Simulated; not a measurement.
**C3H4Se: rigid scan of one bond length**

How does the energy of C3H4Se change as one bond is stretched? The task is a rigid scan of one bond length, for C3H4Se.

Program: an electronic-structure code through its Python package. Level of theory: MP2/def2-SVP. These are calculated values, not measurements.

### 1 The system

Bond lengths: C1–C2 1.238 Å, C2–C3 1.281 Å, C3–Se4 1.892 Å, C1–H5 1.133 Å, C1–H6 1.122 Å, C3–H7 1.134 Å, Se4–H8 1.559 Å. Angles: C1–C2–C3 179.4°, C2–C1–H5 121.6°, C2–C1–H6 124.0°, H5–C1–H6 114.4°, C2–C3–Se4 123.1°, C2–C3–H7 119.6°, Se4–C3–H7 117.1°, C3–Se4–H8 88.3°.

The script holds or builds the structure itself.

### 2 Script

Input file c3h4se_scan.py:

```python
from dataclasses import dataclass

import dft as az
import numpy as np


@dataclass
class Settings:
    basis_set: str = "def2-SVP"
    method: str = "mp2"


opts = Settings()

geometry_ang = [
    ("C", (-0.5345, 1.4843, -0.341)),
    ("C", (0.0878, 0.4702, 0.0012)),
    ("C", (0.733, -0.582, 0.3428)),
    ("Se", (0.6042, -2.2212, -0.5933)),
    ("H", (-1.3302, 1.4491, -1.1468)),
    ("H", (-0.394, 2.4945, 0.1276)),
    ("H", (1.4846, -0.5281, 1.1897)),
    ("H", (-0.5587, -2.6238, 0.3641)),
]
geometry = az.Crystal.molecule()
for symbol, xyz in geometry_ang:
    geometry = geometry.atom(symbol, xyz)

symbols = [site.symbol for site in geometry.cartesian_sites]
start = np.array([site.position_ang for site in geometry.cartesian_sites])
axis = (start[6] - start[2]) / np.linalg.norm(start[6] - start[2])
moving = [6]
lengths, energies = [0.998, 1.043, 1.088, 1.134, 1.179, 1.224, 1.27, 1.338], []
for length in lengths:
    xyz = start.copy()
    xyz[moving] += (length - np.linalg.norm(start[6] - start[2])) * axis
    point = az.Crystal.molecule()
    for symbol, place in zip(symbols, xyz):
        point = point.atom(symbol, place.tolist())
    model = (
        point.calculation()
        .basis(gaussian=opts.basis_set)
        .correlation(opts.method)
    )
    data = model.run().report
    energies.append(data["free_energy_ev"])
    print(f"r = {length:6.3f} A  E = {energies[-1]:.5f} eV  <S^2> = {abs(data['mean_field']['state']['spin_squared']):.3f}")

fit = np.polynomial.Polynomial.fit(lengths, np.array(energies) - min(energies), 4).convert()
roots = [r.real for r in fit.deriv().roots() if abs(r.imag) < 1e-9 and fit.deriv(2)(r.real) > 0]
r_e = min(roots, key=lambda r: abs(r - lengths[int(np.argmin(energies))]))
print(f"minimum of the fit at {r_e:.4f} A, force constant {fit.deriv(2)(r_e):.2f} eV/A^2")
```

### 3 The calls as engine input

The engine receives this input (first run):

```yaml
crystal:
  periodic: [false, false, false]
  atoms:
    - { symbol: C, position_ang: [-0.5345, 1.4843, -0.341] }
    - { symbol: C, position_ang: [0.0878, 0.4702, 0.0012] }
    - { symbol: C, position_ang: [0.733, -0.582, 0.3428] }
    - { symbol: Se, position_ang: [0.6042, -2.2212, -0.5933] }
    - { symbol: H, position_ang: [-1.3302, 1.4491, -1.1468] }
    - { symbol: H, position_ang: [-0.394, 2.4945, 0.1276] }
    - { symbol: H, position_ang: [1.3946948316265535, -0.53454743024924, 1.0883952007777118] }
    - { symbol: H, position_ang: [-0.5587, -2.6238, 0.3641] }
basis:
  gaussian:
    orbitals: def2-SVP
correlation:
  method: mp2
```

### 4 Launch

The run is started by

```bash
$ python c3h4se_scan.py
```

The log of the run:

```text
r =  0.998 A  E = -68458.88508 eV  <S^2> = 0.000
r =  1.043 A  E = -68459.03687 eV  <S^2> = 0.000
r =  1.088 A  E = -68459.09247 eV  <S^2> = 0.000
r =  1.134 A  E = -68459.07257 eV  <S^2> = 0.000
r =  1.179 A  E = -68458.99574 eV  <S^2> = 0.000
r =  1.224 A  E = -68458.87617 eV  <S^2> = 0.000
r =  1.270 A  E = -68458.72131 eV  <S^2> = 0.000
r =  1.338 A  E = -68458.45140 eV  <S^2> = 0.000
minimum of the fit at 1.0976 A, force constant 34.84 eV/A^2
```

Run time: 26 s. Hardware: 1 thread of Arm Neoverse V1, shared host; peak memory 0.27 GiB.

### 5 Inputs of later runs

The engine's inputs for some of the other runs:

Run 3, against run 1:

```diff
@@ -10 +10 @@
-    - { symbol: H, position_ang: [1.3946948316265535, -0.53454743024924, 1.0883952007777118] }
+    - { symbol: H, position_ang: [1.4543667102301505, -0.530268140391957, 1.1556332449360225] }
```

Run 6, against run 1:

```diff
@@ -10 +10 @@
-    - { symbol: H, position_ang: [1.3946948316265535, -0.53454743024924, 1.0883952007777118] }
+    - { symbol: H, position_ang: [1.5445375490089193, -0.5238016579409517, 1.2572374005530254] }
```

Run 7, against run 1:

```diff
@@ -10 +10 @@
-    - { symbol: H, position_ang: [1.3946948316265535, -0.53454743024924, 1.0883952007777118] }
+    - { symbol: H, position_ang: [1.5750365091840912, -0.5216144653472292, 1.2916035120117175] }
```

### 6 Run by run

From the records of these 8 runs:

| run | distance (Å) | energy from run 3 (eV) | iterations in all | CPU time (s) |
| --- | --- | --- | --- | --- |
| 1 | 1.00 | 0.2074 | 30 | 3.3 |
| 2 | 1.04 | 0.0556 | 30 | 3.3 |
| 3 | 1.09 | 0.0000 | 31 | 3.2 |
| 4 | 1.13 | 0.0199 | 33 | 3.3 |
| 5 | 1.18 | 0.0967 | 31 | 3.2 |
| 6 | 1.22 | 0.2163 | 31 | 3.1 |
| 7 | 1.27 | 0.3712 | 30 | 3.1 |
| 8 | 1.34 | 0.6411 | 29 | 3.1 |

### 7 Summary of results

```
                        quantity     value
bond length at the fit's minimum  1.0976 Å
                   runs compared         8
                 range of energy  0.641 eV
      lowest point, distance (Å)      1.09
```

The curve has its lowest point inside the range, at 1.09. The ends stand 0.207 and 0.641 eV above it. The distance scanned is the script's pair 2, 6. Notes:
- The rest of the molecule is held rigid at a force-field or estimated start geometry, and the basis set is modest; single-reference methods fail as a bond breaks.
- The orbitals are restricted, so S² is zero by construction.
